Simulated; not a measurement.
# ThTe: the cost of one run

Computed with an electronic-structure code (DFT LDA, scalar-relativistic, plane waves, PAW, unless a step's input says otherwise).

3 further runs of the same task are left out: 3 set aside as unsound or not needed.

**1. The starting structure**

Symmetry: Pm-3m, No. 221, cubic system. The conventional cell has a = 3.783 Å, b = 3.783 Å, c = 3.783 Å, α = 90.00°, β = 90.00°, γ = 90.00°. Around Th (site symmetry m-3m) lie 8 Te at 3.28 Å. Around Te (site symmetry m-3m) lie 8 Th at 3.28 Å.

Coordinates:

```xyz
2
Lattice="3.7831 0.0000 0.0000 0.0000 3.7831 0.0000 0.0000 0.0000 3.7831" Properties=species:S:1:pos:R:3 pbc="T T T"
Th    0.0000    0.0000    0.0000
Te    1.8915    1.8915    1.8915
```

This cell comes from an earlier session at LDA: 27.071 Å³/atom at -0.01 GPa, on a 8×8×8 mesh.

The changes: atom 1 (Th) moved 0.12 Å along x; strain e5 = +0.01, atoms carried along.

**2. Atom 1 (Th) moved 0.12 Å along x**

Input file input.yaml:

```yaml
crystal:
  lattice:
    - [3.7830683236, 0.0, 0.0]
    - [0.0, 3.7830683236, 0.0]
    - [0.0, 0.0, 3.7830683236]
  atoms:
    - { symbol: Th, position: [0.0317202836, 0.0, 0.0] }
    - { symbol: Te, position: [0.5, 0.5, 0.5] }
basis:
  ecutwfc: 420
  ecutrho_ratio: 4
kpoints:
  mp_grid: { grid: [8, 8, 8] }
hamiltonian:
  xc: lda
scf:
  occupations: { method: gaussian, width: 0.05 }
output:
  forces: true
  stress: true
  eigenvalues: true
```

Run with:

```
dft run input.yaml --threads 4 --pin off --max-ram 4096MiB --backend cpu --events-out ev --progress --plain --runs-dir out
```

Q: Estimate wall time and peak memory on 4 threads of an Arm CPU, shared host.

About 2.3 s, with a peak of 0.41 GiB.
